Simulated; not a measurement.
# H7NO2Si2: molecular dynamics, part 2 of 2

Purpose: to follow the molecule's vibrations and see whether its bonds hold. The start is relaxed first. Runs: 250 steps of 0.5 fs under a Nosé-Hoover thermostat at 50 K; 250 steps of 0.5 fs under a Langevin thermostat at 1000 K. SMILES of the start: N[Si@H](O)O[SiH3].

RKS PBE-D4/6-31G.

**8. Positions and forces**

Positions (Å) and forces (eV/Å):

```xyz
12
time_fs=15.5 T=29 dE=0.0277
Si   -0.274   -0.436    0.309   -0.098   -0.355    0.015
N     0.316   -0.120    1.934   -0.096   -0.088   -0.194
H     0.332   -0.879    2.606   -0.001   -0.204    0.079
H     0.458    0.784    2.362    0.045    0.339   -0.052
O     0.747    0.193   -0.944    0.150    0.189   -0.038
H     1.720    0.263   -0.839   -0.058   -0.036    0.047
O    -1.780    0.234   -0.136    0.013    0.204    0.072
Si   -2.384    1.450   -1.216   -0.144   -0.111    0.039
H    -3.848    1.605   -0.864    0.014    0.063    0.015
H    -1.673    2.778   -1.037    0.012    0.005   -0.013
H    -2.297    1.006   -2.661    0.076    0.015   -0.024
H    -0.452   -1.932    0.256    0.087   -0.020    0.053
12
time_fs=31.0 T=16 dE=0.0445
Si   -0.268   -0.434    0.315   -0.061   -0.367   -0.286
N     0.298   -0.127    1.948    0.068    0.342    0.188
H     0.388   -0.908    2.604   -0.045    0.268   -0.205
H     0.418    0.800    2.365   -0.029   -0.292   -0.092
O     0.760    0.181   -0.967   -0.026    0.089    0.338
H     1.719    0.280   -0.778    0.042    0.000   -0.059
O    -1.772    0.241   -0.149    0.123   -0.080    0.255
Si   -2.400    1.452   -1.214    0.161    0.147    0.029
H    -3.835    1.691   -0.805   -0.038   -0.081   -0.057
H    -1.651    2.763   -1.063    0.025    0.031    0.028
H    -2.288    1.030   -2.662   -0.098   -0.065   -0.032
H    -0.347   -1.941    0.317   -0.120    0.009   -0.106
12
time_fs=47.0 T=29 dE=0.0273
Si   -0.264   -0.458    0.302   -0.028    0.167   -0.091
N     0.279   -0.100    1.940   -0.030   -0.139   -0.427
H     0.408   -0.876    2.582    0.011    0.065    0.183
H     0.376    0.830    2.338   -0.013   -0.058    0.002
O     0.774    0.183   -0.948   -0.072    0.025    0.093
H     1.739    0.276   -0.807    0.047   -0.025    0.048
O    -1.756    0.248   -0.135   -0.181    0.228   -0.086
Si   -2.405    1.459   -1.210    0.090   -0.367    0.202
H    -3.852    1.660   -0.820    0.024    0.054    0.096
H    -1.632    2.755   -1.073   -0.028    0.058   -0.054
H    -2.406    0.979   -2.646    0.113    0.026   -0.047
H    -0.419   -1.955    0.233    0.066   -0.034    0.079
12
time_fs=62.5 T=30 dE=0.0260
Si   -0.267   -0.477    0.282   -0.282   -0.018    0.169
N     0.263   -0.087    1.902   -0.001    0.134   -0.153
H     0.372   -0.765    2.643   -0.017   -0.244    0.102
H     0.298    0.875    2.212    0.068    0.222    0.148
O     0.788    0.191   -0.915    0.155    0.075   -0.219
H     1.758    0.214   -0.774   -0.044   -0.012    0.012
O    -1.752    0.274   -0.123    0.288   -0.267    0.174
Si   -2.402    1.448   -1.197   -0.123    0.212   -0.117
H    -3.815    1.685   -0.718   -0.060   -0.028   -0.086
H    -1.678    2.780   -1.158    0.101    0.013    0.079
H    -2.375    0.971   -2.632   -0.072   -0.065   -0.042
H    -0.405   -1.977    0.244   -0.012   -0.024   -0.066
12
time_fs=78.0 T=16 dE=0.0455
Si   -0.281   -0.495    0.270    0.481    0.382   -0.051
N     0.254   -0.062    1.875    0.107   -0.278    0.793
H     0.270   -0.749    2.636    0.028    0.194   -0.259
H     0.321    0.903    2.209   -0.014   -0.223   -0.228
O     0.812    0.205   -0.906   -0.064   -0.182    0.026
H     1.774    0.137   -0.710   -0.019    0.052   -0.059
O    -1.733    0.280   -0.101   -0.517    0.108   -0.299
Si   -2.405    1.447   -1.191    0.008   -0.208    0.087
H    -3.830    1.683   -0.747   -0.008    0.040    0.036
H    -1.623    2.739   -1.133    0.006    0.091   -0.032
H    -2.428    0.909   -2.604    0.035    0.027   -0.083
H    -0.398   -1.996    0.192   -0.043   -0.002    0.069
12
time_fs=94.0 T=25 dE=0.0337
Si   -0.270   -0.486    0.263   -0.258    0.286    0.412
N     0.252   -0.075    1.888    0.131    0.025   -0.099
H     0.234   -0.715    2.676   -0.029   -0.063   -0.043
H     0.402    0.899    2.139    0.022   -0.019    0.101
O     0.828    0.198   -0.900   -0.151   -0.057   -0.118
H     1.794    0.149   -0.744    0.042   -0.007    0.024
O    -1.758    0.283   -0.105    0.315   -0.374    0.042
Si   -2.410    1.443   -1.188   -0.118    0.254   -0.228
H    -3.825    1.733   -0.744   -0.026   -0.025    0.031
H    -1.617    2.731   -1.158    0.029    0.073    0.003
H    -2.434    0.927   -2.610   -0.006   -0.033   -0.064
H    -0.460   -1.977    0.219    0.050   -0.061   -0.060
12
time_fs=109.5 T=34 dE=0.0223
Si   -0.269   -0.460    0.281    0.070   -0.112   -0.083
N     0.272   -0.093    1.902    0.066   -0.084   -0.268
H     0.165   -0.778    2.635    0.034   -0.116    0.302
H     0.510    0.842    2.204    0.030    0.159    0.157
O     0.827    0.182   -0.907   -0.093    0.115   -0.050
H     1.795    0.162   -0.753   -0.001   -0.016    0.032
O    -1.763    0.253   -0.118   -0.162    0.343   -0.351
Si   -2.420    1.454   -1.201    0.111   -0.228    0.240
H    -3.816    1.733   -0.700   -0.057   -0.015   -0.044
H    -1.635    2.746   -1.184    0.078    0.057    0.047
H    -2.448    0.941   -2.622   -0.052   -0.044   -0.066
H    -0.426   -1.954    0.195   -0.024   -0.059    0.084
12
time_fs=125.0 T=30 dE=0.0291
Si   -0.271   -0.442    0.297   -0.174   -0.063    0.077
N     0.309   -0.117    1.930   -0.023    0.065    0.207
H     0.172   -0.835    2.650    0.086    0.238   -0.241
H     0.575    0.796    2.307   -0.113   -0.235   -0.193
O     0.816    0.180   -0.919    0.049    0.051    0.180
H     1.780    0.151   -0.720   -0.046    0.021   -0.071
O    -1.770    0.249   -0.166    0.364   -0.197    0.239
Si   -2.425    1.456   -1.206   -0.189   -0.069   -0.046
H    -3.839    1.711   -0.736   -0.012    0.079    0.070
H    -1.614    2.728   -1.145    0.026    0.120   -0.046
H    -2.520    0.944   -2.624    0.096    0.022   -0.120
H    -0.429   -1.940    0.296   -0.064   -0.033   -0.054
```

Reading of run 1. Against a set 50 K the second half averages 25 K with a spread of 6 K; 3 meV/atom has gone into potential energy, and a thermostat that acts over some 300 fs has not made it up in 125 fs. The conserved energy strays from its start by at most 0.01 meV/atom, 0.4 % of the mean kinetic energy, so a step of 0.5 fs is short enough over this time. The bonds all hold.

**9. Run 2**

250 steps of 0.5 fs under a Langevin thermostat at 1000 K, from the relaxed start.

Input file input.yaml:

```yaml
crystal:
  periodic: [false, false, false]
  atoms:
    - { symbol: Si, position_ang: [-0.287102, -0.464852, 0.300365] }
    - { symbol: "N", position_ang: [0.322819, -0.108363, 1.904979] }
    - { symbol: H, position_ang: [0.303645, -0.810879, 2.639508] }
    - { symbol: H, position_ang: [0.529956, 0.832522, 2.229934] }
    - { symbol: O, position_ang: [0.744337, 0.228337, -0.920936] }
    - { symbol: H, position_ang: [1.719471, 0.183241, -0.821967] }
    - { symbol: O, position_ang: [-1.784541, 0.24906, -0.108612] }
    - { symbol: Si, position_ang: [-2.376276, 1.444426, -1.217495] }
    - { symbol: H, position_ang: [-3.849528, 1.609229, -0.914058] }
    - { symbol: H, position_ang: [-1.678381, 2.77942, -1.025561] }
    - { symbol: H, position_ang: [-2.202702, 1.003362, -2.657445] }
    - { symbol: H, position_ang: [-0.437199, -1.964704, 0.253988] }
basis:
  gaussian: { orbitals: "6-31G" }
hamiltonian:
  xc: pbe
  dispersion: d4
md:
  timestep: 0.5
  n_steps: 250
  ensemble: nvt_langevin
  temperature: 1000.0
  initial_velocities: maxwell_boltzmann
  seed: 389638
  friction: 0.001
```

Started as:

```
$ dft run input.yaml --threads 1 --pin off --max-ram 2048MiB --backend cpu --events-out ev --progress --plain --runs-dir out
```

Log, shortened:

```text
Warning: RAYON_NUM_THREADS=1 ignored (pool sized by the plan → 1); use --threads N
[...]
Functional definition: PBE
[...]
855 factors; integrals over basis functions are off by at most 1.7e-4 eV
[...]
mean field -21437.34467801 eV, -787.8078861629 hartree, gradient 1.5e-5 eV, S^2 0.000000; 0 other end points of the search recorded, 0 dependent functions left out
[...]
reference -21437.34472127 eV, -787.8078877527 hartree; 29, 29 occupied and 38, 38 virtual orbitals, 855 factors
md step     0: t =     0.00 fs  T =   916.7 K  F+E_penalty+E_count = -21437.60322434 eV  E_kin = 1.421860 eV  (26 SCF iters)
[...]
md step    18: t =     9.00 fs  T =   426.3 K  F+E_penalty+E_count = -21436.87132253 eV  E_kin = 0.661294 eV  (30 SCF iters, 3 dispersion substeps)
[...]
md step    36: t =    18.00 fs  T =   589.9 K  F+E_penalty+E_count = -21437.17445290 eV  E_kin = 0.915015 eV  (26 SCF iters, 3 dispersion substeps)
[...]
md step    54: t =    27.00 fs  T =   449.0 K  F+E_penalty+E_count = -21436.87297755 eV  E_kin = 0.696440 eV  (28 SCF iters, 3 dispersion substeps)
[...]
md step    72: t =    36.00 fs  T =   500.0 K  F+E_penalty+E_count = -21436.86056701 eV  E_kin = 0.775552 eV  (30 SCF iters, 3 dispersion substeps)
md step    73: t =    36.50 fs  T =   538.6 K  F+E_penalty+E_count = -21436.93146795 eV  E_kin = 0.835374 eV  (27 SCF iters, 3 dispersion substeps)
```

**10. The log goes on: dynamics from the start**

Output, continued, shortened:

```text
md step    74: t =    37.00 fs  T =   595.3 K  F+E_penalty+E_count = -21437.01324738 eV  E_kin = 0.923321 eV  (30 SCF iters, 3 dispersion substeps)
[...]
md step    99: t =    49.50 fs  T =   584.9 K  F+E_penalty+E_count = -21436.92287859 eV  E_kin = 0.907269 eV  (30 SCF iters, 3 dispersion substeps)
[...]
md step   124: t =    62.00 fs  T =   596.8 K  F+E_penalty+E_count = -21436.94200144 eV  E_kin = 0.925775 eV  (30 SCF iters, 3 dispersion substeps)
[...]
md step   149: t =    74.50 fs  T =   556.8 K  F+E_penalty+E_count = -21436.84345413 eV  E_kin = 0.863628 eV  (30 SCF iters, 3 dispersion substeps)
[...]
md step   172: t =    86.00 fs  T =   668.0 K  F+E_penalty+E_count = -21437.07816254 eV  E_kin = 1.036225 eV  (30 SCF iters, 3 dispersion substeps)
md step   173: t =    86.50 fs  T =   670.8 K  F+E_penalty+E_count = -21437.07617578 eV  E_kin = 1.040441 eV  (30 SCF iters, 3 dispersion substeps)
```

**11. The log goes on: dynamics from the start**

Output, continued, shortened:

```text
md step   174: t =    87.00 fs  T =   646.9 K  F+E_penalty+E_count = -21437.03952880 eV  E_kin = 1.003480 eV  (30 SCF iters, 3 dispersion substeps)
[...]
md step   193: t =    96.50 fs  T =   492.4 K  F+E_penalty+E_count = -21436.78721649 eV  E_kin = 0.763773 eV  (29 SCF iters, 3 dispersion substeps)
[...]
md step   212: t =   106.00 fs  T =   630.0 K  F+E_penalty+E_count = -21436.96629672 eV  E_kin = 0.977237 eV  (30 SCF iters, 3 dispersion substeps)
[...]
md step   231: t =   115.50 fs  T =   631.2 K  F+E_penalty+E_count = -21436.90282879 eV  E_kin = 0.979021 eV  (30 SCF iters, 3 dispersion substeps)
[...]
md step   249: t =   124.50 fs  T =   775.4 K  F+E_penalty+E_count = -21437.08572986 eV  E_kin = 1.202759 eV  (30 SCF iters, 3 dispersion substeps)
[...]
Atom 2 at     1.105981    -0.951579     2.207175 Å, force     1.327586    -1.210938     0.420688 eV/Å
Atom 3 at    -0.069268     0.188953     2.191582 Å, force    -0.432073     0.862615     0.867872 eV/Å
Atom 4 at     0.813706    -0.579737    -1.216638 Å, force     0.741562     0.846289    -0.706526 eV/Å
Atom 5 at     1.430009     0.175070    -1.500182 Å, force    -1.012907    -1.096214     0.784729 eV/Å
Atom 6 at    -1.584104     0.452292     0.044012 Å, force    -0.295290     0.926244     0.305279 eV/Å
Atom 7 at    -2.219877     1.959251    -0.470315 Å, force     0.754676     1.054520    -0.757665 eV/Å
Atom 8 at    -1.542142     3.156800     0.326031 Å, force    -0.379913    -0.672012    -0.432652 eV/Å
Atom 9 at    -1.825081     2.156037    -2.027370 Å, force    -0.441735    -0.096328     1.170028 eV/Å
Atom 10 at    -3.731973     2.092357    -0.256256 Å, force     0.318391    -0.265824    -0.059175 eV/Å
Atom 11 at    -1.180398    -1.849926    -0.194379 Å, force     0.571140    -0.476101     0.031920 eV/Å
Dipole moment:     0.159973     0.277763     0.326073 e Å
```

It took 14 min on 1 thread of Arm Neoverse V2, shared host; peak memory 0.12 GiB.

**12. The trajectory**

The trajectory, every 18 steps (energies from step 0):

```
time (fs)  T (K)  potential energy change (meV/atom)
      0.0    917                                 0.0
      9.0    426                                61.0
     18.0    590                                35.7
     27.0    449                                60.9
     36.0    500                                61.9
     45.0    472                                67.1
     54.0    625                                48.9
     63.0    540                                62.5
     72.0    684                                46.6
     81.0    571                                56.9
     90.0    707                                40.2
     99.0    471                                71.9
    108.0    735                                43.0
    117.0    537                                72.0
    125.0    766                                43.6
```

time (fs), T (K) and a bar:
```
      0.0        917 ##############################
      5.5        535 ############
     11.0        264 
     16.5        493 ###########
     21.5        627 #################
     27.0        449 ########
     32.5        553 #############
     38.0        659 ##################
     43.5        501 ###########
     49.0        601 ###############
     54.5        617 ################
     60.0        496 ###########
     65.0        532 ############
     70.5        758 #######################
     76.0        637 #################
     81.5        530 ############
     87.0        647 ##################
     92.5        529 ############
     98.0        375 #####
    103.5        528 ############
    108.5        800 #########################
    114.0        738 ######################
    119.5        597 ###############
    125.0        766 #######################
```

**13. Positions and forces**

Positions (Å) and forces (eV/Å):

```xyz
12
time_fs=15.5 T=488 dE=0.6105
Si   -0.287   -0.467    0.267    0.646   -0.265    0.149
N     0.383   -0.192    1.875   -0.227    2.047    2.371
H     0.510   -0.967    2.574   -0.203    0.823   -1.033
H     0.347    0.784    2.385    0.147   -2.384   -1.341
O     0.729    0.134   -0.998    1.020    0.676   -0.283
H     1.721    0.277   -0.912   -1.262   -0.231    0.105
O    -1.815    0.236   -0.099    0.030   -0.222    0.680
Si   -2.378    1.532   -1.127    1.259    0.165    0.068
H    -3.692    2.221   -0.904   -0.337   -0.266    0.516
H    -1.315    2.643   -0.981   -0.330   -0.222   -0.331
H    -2.444    0.821   -2.424   -0.042    0.149   -0.760
H    -0.102   -1.958    0.235   -0.702   -0.271   -0.142
12
time_fs=31.0 T=471 dE=0.7256
Si   -0.243   -0.500    0.255   -1.937    0.847   -0.324
N     0.377   -0.219    1.876   -0.402   -1.737   -2.972
H     0.733   -0.989    2.355    0.733   -1.913    1.089
H     0.427    0.573    2.400   -0.087    3.281    1.505
O     0.700    0.101   -1.096    0.017   -0.214    0.503
H     1.597    0.385   -0.829    0.464    0.231   -0.230
O    -1.826    0.227   -0.017    0.541    1.020   -0.746
Si   -2.300    1.600   -1.069    0.707    0.057    1.058
H    -3.418    2.116   -0.177    0.024    0.330   -0.365
H    -1.139    2.626   -1.345   -0.568   -0.391    0.416
H    -2.790    1.333   -2.463   -0.177   -0.450   -0.140
H    -0.796   -1.843    0.029    0.684   -1.061    0.205
12
time_fs=47.0 T=636 dE=0.5770
Si   -0.315   -0.542    0.211    2.558   -0.069    0.032
N     0.387   -0.284    1.822    0.052    0.506    0.168
H     0.933   -0.992    2.383   -0.933    1.179   -0.870
H     0.324    0.692    2.161    0.357   -0.831    0.456
O     0.724    0.049   -1.134   -1.892   -1.197    0.387
H     1.475    0.638   -1.091    0.809    0.701    0.385
O    -1.773    0.296   -0.010    0.257   -0.680    0.214
Si   -2.219    1.643   -0.964   -0.265    1.726    0.432
H    -3.050    2.469   -0.009   -0.137    0.076    0.068
H    -1.056    2.647   -1.283   -0.432   -0.771   -0.230
H    -3.199    1.277   -2.034    0.224   -0.180   -0.512
H    -0.210   -2.019    0.193   -0.597   -0.461   -0.529
12
time_fs=62.5 T=568 dE=0.7034
Si   -0.258   -0.643    0.165   -1.586    0.807   -0.122
N     0.358   -0.244    1.726    0.963   -0.347    1.969
H     0.852   -1.077    2.129   -0.252    1.370    0.394
H     0.251    0.637    2.330    0.084   -2.041   -1.361
O     0.672   -0.071   -1.124    1.822    1.062   -0.783
H     1.216    0.741   -0.899   -0.325   -0.562   -0.528
O    -1.681    0.319    0.056   -0.708    0.535    0.228
Si   -2.193    1.738   -0.846    1.616   -1.385   -1.300
H    -2.793    2.853   -0.051   -0.110    0.080    0.273
H    -0.895    2.172   -1.682   -0.905    0.185    0.697
H    -3.072    1.136   -1.922   -0.411    0.376    0.071
H    -0.365   -2.097   -0.199   -0.190   -0.080    0.462
12
time_fs=78.0 T=558 dE=0.7418
Si   -0.242   -0.689    0.126   -0.174    1.609    0.641
N     0.402   -0.296    1.753   -1.114   -0.508   -3.592
H     0.996   -0.645    2.421    1.993   -1.405    1.469
H    -0.254    0.338    2.075   -1.639    2.118    1.491
O     0.734   -0.163   -1.216   -0.003   -0.246   -0.059
H     1.111    0.751   -1.329   -0.296   -0.661    0.355
O    -1.669    0.406    0.151    0.932   -0.870    0.017
Si   -2.151    1.768   -0.774    0.013    1.551   -0.629
H    -2.506    2.902    0.213    0.285   -0.269   -0.182
H    -1.013    2.337   -1.789   -0.816   -0.553    0.814
H    -3.468    1.656   -1.573    0.427   -0.409    0.097
H    -0.837   -2.040   -0.045    0.391   -0.357   -0.423
12
time_fs=94.0 T=550 dE=0.6921
Si   -0.253   -0.647    0.116    0.507    0.538   -0.321
N     0.317   -0.336    1.756    1.774    0.282    1.761
H     1.351   -0.517    1.975   -1.945    0.216   -0.046
H    -0.230    0.133    2.562    1.069   -0.944   -2.136
O     0.781   -0.337   -1.316   -0.643   -0.340    1.167
H     1.144    0.555   -1.422    0.426    0.814   -0.205
O    -1.605    0.403    0.206   -0.723    0.665   -1.296
Si   -2.160    1.843   -0.691    0.854   -0.411    0.319
H    -2.039    2.875    0.437   -0.310    0.084   -0.458
H    -1.227    2.329   -1.917   -0.662   -0.491    0.889
H    -3.575    1.563   -1.186    0.182    0.205    0.059
H    -0.406   -2.045   -0.329   -0.530   -0.617    0.266
12
time_fs=109.5 T=830 dE=0.3527
Si   -0.253   -0.624    0.083   -0.494   -0.494    0.873
N     0.367   -0.392    1.714    0.138    0.611    1.096
H     1.272   -0.706    2.069   -0.183   -0.052   -0.273
H    -0.223    0.019    2.472    0.501   -0.267   -1.077
O     0.786   -0.469   -1.276    0.265    0.215   -0.026
H     1.323    0.319   -1.505   -0.053    0.053    0.079
O    -1.610    0.440    0.111    0.515   -0.560    0.456
Si   -2.175    1.891   -0.557   -0.375    0.691   -1.781
H    -2.007    3.244    0.189    0.176   -0.622   -0.005
H    -1.447    1.978   -1.983   -0.489    0.242    0.912
H    -3.674    1.692   -0.804    0.256    0.140    0.092
H    -0.648   -2.064   -0.054   -0.257    0.044   -0.347
12
time_fs=125.0 T=766 dE=0.5228
Si   -0.306   -0.662    0.090    0.371   -0.634   -0.348
N     0.498   -0.426    1.648   -1.523    0.762   -1.276
H     1.106   -0.952    2.207    1.328   -1.211    0.421
H    -0.069    0.189    2.192   -0.432    0.863    0.868
O     0.814   -0.580   -1.217    0.742    0.846   -0.707
H     1.430    0.175   -1.500   -1.013   -1.096    0.785
O    -1.584    0.452    0.044   -0.295    0.926    0.305
Si   -2.220    1.959   -0.470    0.755    1.054   -0.758
H    -1.542    3.157    0.326   -0.380   -0.672   -0.433
H    -1.825    2.156   -2.027   -0.442   -0.096    1.170
H    -3.732    2.092   -0.256    0.318   -0.266   -0.059
H    -1.180   -1.850   -0.194    0.571   -0.476    0.032
```

Reading of run 2. Against a set 1000 K the second half averages 599 K with a spread of 93 K; 57 meV/atom has gone into potential energy, and a thermostat that acts over some 1000 fs has not made it up in 125 fs. The bonding pattern survives the run.

**14. Outcome**

What follows sums up all 2 parts.

| quantity | value |
| --- | --- |
| relaxation of the start | 20 moves, 0.816 eV lower |
| run 1: length | 250 steps of 0.5 fs |
| run 1: temperature, first and last step | 50 and 30 K |
| run 1: temperature, second half | mean 25 K, from 12 to 35 K |
| run 1: potential energy, second half | +3 meV/atom from this run's first step |
| run 1: largest change of the conserved energy | 0.01 meV/atom |
| run 1: bonds formed or broken | 0 |
| run 2: length | 250 steps of 0.5 fs |
| run 2: temperature, first and last step | 917 and 766 K |
| run 2: temperature, second half | mean 599 K, from 375 to 834 K |
| run 2: potential energy, second half | +57 meV/atom from this run's first step |
| run 2: bonds formed or broken | 0 |

**Reading.** Mean temperatures of the second halves: 25 K, 599 K. No bond formed or broke in any run. Averages from a run of 125 fs with 12 atoms are rough. The nuclei move classically, without zero-point motion, which matters most for hydrogen. The basis is very small, so the numbers are rough.
